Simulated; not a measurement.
# IO3: the cost of one run

Method: DFT PBE, scalar-relativistic, plane waves, PAW.

2 further runs of the same task are left out: 2 set aside as unsound or not needed.

### 1 The structure to begin with

Symmetry: Pm-3m, No. 221, cubic system. The conventional cell has a = 3.788 Å, b = 3.788 Å, c = 3.788 Å, α = 90.00°, β = 90.00°, γ = 90.00°. I (site symmetry m-3m) is surrounded by 12 O at 2.68 Å. O (site symmetry 4/mmm) is surrounded by 4 I at 2.68 Å and 8 O at 2.68 Å.

Coordinates:

```cif
data_structure
_symmetry_space_group_name_H-M 'Pm-3m'
_symmetry_Int_Tables_number 221
_cell_length_a 3.7883
_cell_length_b 3.7883
_cell_length_c 3.7883
_cell_angle_alpha 90.000
_cell_angle_beta 90.000
_cell_angle_gamma 90.000
_cell_volume 54.36
loop_
_atom_site_label
_atom_site_type_symbol
_atom_site_symmetry_multiplicity
_atom_site_Wyckoff_symbol
_atom_site_fract_x
_atom_site_fract_y
_atom_site_fract_z
_atom_site_occupancy
I1 I 1 a 0.00000 0.00000 0.00000 1
O1 O 3 c 0.00000 0.50000 0.50000 1
```

This is candidate A: Cu3Au (L1_2) type (Pm-3m, No. 221).

(A quick probe on a coarse mesh, which set the mesh and smearing, is not shown.)

### 3 Coarse relaxation (candidate A)

The input, input.yaml:

```yaml
crystal:
  lattice:
    - [3.7882510459, 0.0, 0.0]
    - [0.0, 3.7882510459, 0.0]
    - [0.0, 0.0, 3.7882510459]
  atoms:
    - { symbol: I, position: [0.0, 0.0, 0.0] }
    - { symbol: O, position: [0.0, 0.5, 0.5], spin: 0.83 }
    - { symbol: O, position: [0.5, 0.0, 0.5], spin: 0.83 }
    - { symbol: O, position: [0.5, 0.5, 0.0], spin: 0.83 }
basis:
  ecutwfc: 420
kpoints:
  mp_grid: { grid: [4, 4, 4] }
hamiltonian:
  xc: pbe
scf:
  occupations: { method: gaussian, width: 0.1 }
  lower_state_search: "off"
output:
  forces: true
  stress: true
  eigenvalues: true
  populations: true
magnetization:
  spin_polarized: true
relax:
  adjacent_minimum: "off"
  f_tol: 0.04
  max_steps: 70
  cell: { stress_tol: 0.4 }
```

Launch:

```sh
> dft run input.yaml --threads 1 --pin off --max-ram 2560MiB --backend cpu --events-out ev --progress --plain --runs-dir out
```

Q: Estimate wall time and peak memory on 1 thread of Intel Xeon Platinum 8488C (Sapphire Rapids), shared host.

About 15 s, with a peak of 0.34 GiB.
